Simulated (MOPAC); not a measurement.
**A workflow on CH4BNOSi (SMILES OB1C=N[SiH2]1)**

Aim: a structure relaxation (singlet CH4BNOSi, PM6-D3), then the harmonic vibrations (singlet CH4BNOSi, PM6-D3), then the charge distribution (singlet CH4BNOSi, PM6-D3), then the excited states (singlet CH4BNOSi, INDO/S(14 orbitals)), then the energy (triplet CH4BNOSi, PM6-D3), then a structure relaxation (triplet CH4BNOSi, PM6-D3) of CH4BNOSi. 

The results are computed with MOPAC 23.2.5.

6 further runs of the same task are left out: 1 that didn't finish, 5 set aside as unsound or not needed.

## (1) The system as given

CH4BNOSi has 9 atoms, charge 0, and is taken as a singlet. SMILES: `OB1C=N[SiH2]1`. The coordinates come from a GFN2-xTB relaxation. This is one conformer, not always the lowest. The run starts from this shape.

Bond lengths: O1–B2 1.336 Å, B2–C3 1.564 Å, C3–N4 1.285 Å, B2–Si5 1.977 Å, N4–Si5 1.796 Å, O1–H6 0.958 Å, C3–H7 1.086 Å, Si5–H8 1.463 Å, Si5–H9 1.466 Å. Some angles: O1–B2–C3 125.5°, O1–B2–Si5 139.8°, C3–B2–Si5 84.2°, B2–C3–N4 100.7°, C3–N4–Si5 100.6°, B2–Si5–N4 71.2°, B2–O1–H6 119.3°, B2–C3–H7 138.8°, N4–C3–H7 119.6°, B2–Si5–H8 122.5°.

## (2) A geometry optimisation at PM6-D3 (COSMO acetonitrile) (run 1)

input.mop

```
GRADIENTS CYCLES=300 GNORM=0.5 EPS=35.7 PM6-D3 THREADS=1 AUX(PRECISION=6)


O     -0.412630 +1     1.692860 +1    -1.118940 +1
B      0.107550 +1     0.766570 +1    -0.309160 +1
C      1.086060 +1    -0.373390 +1    -0.743150 +1
N      0.579750 +1    -1.374340 +1    -0.116450 +1
Si    -0.465870 +1    -0.526380 +1     1.072060 +1
H     -1.203830 +1     2.160050 +1    -0.849140 +1
H      1.880410 +1    -0.537710 +1    -1.464980 +1
H      0.218470 +1    -0.658710 +1     2.358560 +1
H     -1.789900 +1    -1.148950 +1     1.171210 +1
```

On the command line:

```console
mopac input.mop
```

input.out:

```text
MOPAC v23.2.5
PM6-D3 CALCULATION RESULTS
[...]
 *  GNORM      - EXIT WHEN GRADIENT NORM DROPS BELOW 0.500
[...]
           Empirical Formula: C H4 N O B Si  =     9 atoms
      MOLECULAR POINT GROUP   :   C1
[...]
 CYCLE:     1 TIME:   0.016 TIME LEFT:  2.00D  GRAD.:    83.016 HEAT:-0.1916722
[...]
 CYCLE:    30 TIME:   0.070 TIME LEFT:  2.00D  GRAD.:     1.370 HEAT: -10.87522
[...]
     SCF FIELD WAS ACHIEVED
[...]
          FINAL HEAT OF FORMATION =        -10.87722 KCAL/MOL =     -45.51029 KJ/MOL
          VAN DER WAALS AREA      =        123.25 SQUARE ANGSTROMS
          DIELECTRIC ENERGY       =         -0.44015 EV
          COSMO AREA              =        123.25 SQUARE ANGSTROMS
          COSMO VOLUME            =        113.53 CUBIC ANGSTROMS
          GRADIENT NORM           =          2.52906          =       0.84302 PER ATOM
          IONIZATION POTENTIAL    =          8.683527 EV
          HOMO LUMO ENERGIES (EV) =         -8.684 -0.365
          NO. OF FILLED LEVELS    =         13
          MOLECULAR WEIGHT        =         84.9442         POINT GROUP:  Cs
[...]
              NET ATOMIC CHARGES AND DIPOLE CONTRIBUTIONS
  ATOM NO.   TYPE          CHARGE      No. of ELECS.   s-Pop       p-Pop       d-Pop
    1          O          -0.469394        6.4694     1.70535     4.76404
    2          B           0.055943        2.9441     1.19233     1.75172
    3          C           0.050062        3.9499     1.17089     2.77904
    4          N          -0.549645        5.5496     1.72293     3.82671
    5         Si           0.329119        3.6709     1.26600     1.79733     0.60755
    6          H           0.383055        0.6169     0.61695
    7          H           0.168549        0.8315     0.83145
    8          H           0.014686        0.9853     0.98531
    9          H           0.017625        0.9824     0.98238
 DIPOLE           X         Y         Z       TOTAL
 POINT-CHG.    -2.665     2.713     1.253     4.004
 HYBRID         0.196     0.730    -0.841     1.131
 SUM           -2.470     3.443     0.412     4.257
[...]
 * JOB ENDED NORMALLY *
[...]
```

It took 0.59 s on 1 thread of Intel Xeon Platinum 8375C at 2.90GHz (Ice Lake), shared host.

Step by step:

```csv
step,energy from the first frame kept (eV),largest force (eV/Å)
0,0.0000,1.8477
2,-0.1343,3.0966
4,-0.2128,2.0760
6,-0.2938,0.8214
8,-0.3305,0.5155
10,-0.3727,0.2528
12,-0.3953,0.2702
14,-0.4234,0.5684
16,-0.4347,0.1679
18,-0.4489,0.2675
20,-0.4575,0.0946
22,-0.4590,0.0834
24,-0.4602,0.0562
26,-0.4613,0.0572
28,-0.4633,0.0402
29,-0.4633,0.0383
```

After the run. Bond lengths: O1–B2 1.340 Å, B2–C3 1.625 Å, C3–N4 1.289 Å, B2–Si5 2.071 Å, N4–Si5 1.840 Å, O1–H6 0.977 Å, C3–H7 1.086 Å, Si5–H8 1.476 Å, Si5–H9 1.476 Å. Some angles: O1–B2–C3 122.3°, O1–B2–Si5 157.3°, C3–B2–Si5 80.4°, B2–C3–N4 106.8°, C3–N4–Si5 99.3°, B2–Si5–N4 73.5°, B2–O1–H6 119.2°, B2–C3–H7 125.8°, N4–C3–H7 127.4°, B2–Si5–H8 119.5°.

## (3) Vibrational wavenumbers at PM6-D3 (COSMO acetonitrile) (run 2)

job.mop

```
PM6-D3 FORCE EPS=35.7 THERMO(250,350,50) THREADS=1 AUX(PRECISION=6)
frequencies of CH4BNOSi

O     -0.270638 1     1.836557 1    -1.127427 1
B     -0.111994 1     0.717928 1    -0.407672 1
C      0.936899 1    -0.446723 1    -0.835112 1
N      0.815348 1    -1.393102 1     0.031645 1
Si    -0.469789 1    -0.641741 1     1.112394 1
H     -0.936205 1     2.493795 1    -0.845537 1
H      1.599104 1    -0.421486 1    -1.695995 1
H     -0.014307 1    -0.335744 1     2.482758 1
H     -1.732846 1    -1.403047 1     1.183328 1
```

On the command line:

```console
mopac job.mop
```

job.out:

```text
MOPAC v23.2.5
PM6-D3 CALCULATION RESULTS
[...]
           Empirical Formula: C H4 N O B Si  =     9 atoms
      MOLECULAR POINT GROUP   :   Cs
[...]
 DIPOLE           X         Y         Z       TOTAL
 POINT-CHG.    -1.916    -3.511    -0.005     4.000
 HYBRID        -1.035     0.440     0.005     1.125
 SUM           -2.951    -3.071    -0.000     4.259
          GRADIENT NORM =   2.77755
                              **** WARNING ****
[...]
           GRADIENT NORM SHOULD BE LESS THAN ABOUT 1.0 FOR THERMO
[...]
          ZERO POINT ENERGY      31.006 KCAL/MOL
[...]
 FREQUENCY           154.83         C 3 -- N 4         +30.1% (209.8%)      0.0%
[...]
 FREQUENCY           262.04         Si5 -- H 9         +26.9% (135.8%)      0.3%
[...]
 FREQUENCY          2089.63         Si5 -- H 9         +49.6% ( 70.7%)     98.2%
[...]
 FREQUENCY          2110.80         Si5 -- H 8         +49.6% ( 70.8%)     98.3%
[...]
 FREQUENCY          2386.92         O 1 -- H 6         +99.4% ( 99.7%)     97.8%
[...]
 FREQUENCY          2704.47         C 3 -- H 7         +95.7% (100.0%)     99.8%
[...]
   TEMP. (K)   PARTITION FUNCTION   H.O.F.    ENTHALPY  HEAT CAPACITY ENTROPY
                                   KCAL/MOL   CAL/MOLE    CAL/K/MOL  CAL/K/MOL
 298.00  VIB.     0.6566D+01                  1974.9648    15.6753    10.3672
         ROT.     0.1147D+06                   888.2803     2.9808    26.1325
         INT.     0.7534D+06                  2863.2451    18.6561    36.4998
         TRA.     0.7569D+27                  1480.4672     4.9680    39.2294
         TOT.                      -10.901    4343.7123    23.6241    75.7291
 250.00  VIB.     0.3908D+01                  1287.7428    12.9001     7.8598
         ROT.     0.8816D+05                   745.2016     2.9808    25.6090
[...]
           FORCE CONSTANT IN CARTESIAN COORDINATES (Millidynes/A)
    ATOM   CHEMICAL       X               Y               Z
   NUMBER   SYMBOL  FORCE CONSTANT  FORCE CONSTANT  FORCE CONSTANT
      1       O        6.875714        2.504190        0.399503
      2       B        9.090607        3.580153        0.950544
      3       C       11.056210        7.522341        1.805163
      4       N       10.809698        4.229875        0.546849
      5      Si        2.908854        5.100132        4.158179
      6       H        1.460039        2.149604        0.179296
      7       H        1.167641        3.481383        0.352124
      8       H        0.488040        0.740395        1.754101
      9       H        0.452172        0.702536        1.827828
[...]
 * JOB ENDED NORMALLY *
[...]
```

Run time: 0.38 s. Hardware: 1 thread of Intel Xeon Platinum 8375C at 2.90GHz (Ice Lake), shared host.

## (4) Energy and one-electron properties at PM6-D3 (COSMO acetonitrile) (run 3)

run.mop

```
PM6-D3 1SCF EPS=35.7 MULLIK PL DISP THREADS=1 AUX(PRECISION=6)
CH4BNOSi charge 0
OB1C=N[SiH2]1
O     -0.270638 1     1.836557 1    -1.127427 1
B     -0.111994 1     0.717928 1    -0.407672 1
C      0.936899 1    -0.446723 1    -0.835112 1
N      0.815348 1    -1.393102 1     0.031645 1
Si    -0.469789 1    -0.641741 1     1.112394 1
H     -0.936205 1     2.493795 1    -0.845537 1
H      1.599104 1    -0.421486 1    -1.695995 1
H     -0.014307 1    -0.335744 1     2.482758 1
H     -1.732846 1    -1.403047 1     1.183328 1
```

On the command line:

```console
mopac run.mop
```

run.out:

```text
MOPAC v23.2.5
PM6-D3 CALCULATION RESULTS
[...]
           Empirical Formula: C H4 N O B Si  =     9 atoms
      MOLECULAR POINT GROUP   :   Cs
[...]
     SCF FIELD WAS ACHIEVED
[...]
                              SUM =        -10.87723 KCAL/MOL = FINAL HEAT OF FORMATION
          VAN DER WAALS AREA      =        123.25 SQUARE ANGSTROMS
          TOTAL ENERGY            =       -775.16248 EV
          ELECTRONIC ENERGY       =       -705.94168 EV
          CORE-CORE REPULSION     =        -69.22081 EV
          DIELECTRIC ENERGY       =         -0.44013 EV
          COSMO AREA              =        123.25 SQUARE ANGSTROMS
          COSMO VOLUME            =        113.53 CUBIC ANGSTROMS
          IONIZATION POTENTIAL    =          8.683516 EV
          HOMO LUMO ENERGIES (EV) =         -8.684 -0.365
          NO. OF FILLED LEVELS    =         13
[...]
                             CARTESIAN COORDINATES
   1    O       -0.270638000     1.836557000    -1.127427000
   2    B       -0.111994000     0.717928000    -0.407672000
   3    C        0.936899000    -0.446723000    -0.835112000
   4    N        0.815348000    -1.393102000     0.031645000
   5   Si       -0.469789000    -0.641741000     1.112394000
   6    H       -0.936205000     2.493795000    -0.845537000
   7    H        1.599104000    -0.421486000    -1.695995000
   8    H       -0.014307000    -0.335744000     2.482758000
   9    H       -1.732846000    -1.403047000     1.183328000
           Empirical Formula: C H4 N O B Si  =     9 atoms
      MOLECULAR POINT GROUP   :   Cs
[...]
              NET ATOMIC CHARGES AND DIPOLE CONTRIBUTIONS
  ATOM NO.   TYPE          CHARGE      No. of ELECS.   s-Pop       p-Pop       d-Pop
    1          O          -0.469335        6.4693     1.70538     4.76396
    2          B           0.055807        2.9442     1.19235     1.75184
    3          C           0.050079        3.9499     1.17089     2.77903
    4          N          -0.549629        5.5496     1.72293     3.82670
    5         Si           0.329165        3.6708     1.26599     1.79727     0.60758
    6          H           0.383036        0.6170     0.61696
    7          H           0.168554        0.8314     0.83145
    8          H           0.014693        0.9853     0.98531
    9          H           0.017628        0.9824     0.98237
 DIPOLE           X         Y         Z       TOTAL
 POINT-CHG.    -2.665     2.712     1.253     4.004
 HYBRID         0.196     0.730    -0.841     1.131
 SUM           -2.470     3.443     0.412     4.257
[...]
 * JOB ENDED NORMALLY *
[...]
```

Run time: 0.08 s. Hardware: 1 thread of Intel Xeon Platinum 8375C at 2.90GHz (Ice Lake), shared host.

Atomic charges (e):

```csv
atom,program's own,Mulliken
O1,-0.469,-0.547
B2,+0.056,+0.047
C3,+0.050,-0.002
N4,-0.550,-0.703
Si5,+0.329,+0.525
H6,+0.383,+0.415
H7,+0.169,+0.221
H8,+0.015,+0.019
H9,+0.018,+0.023
```

[end of part 1 of 2]
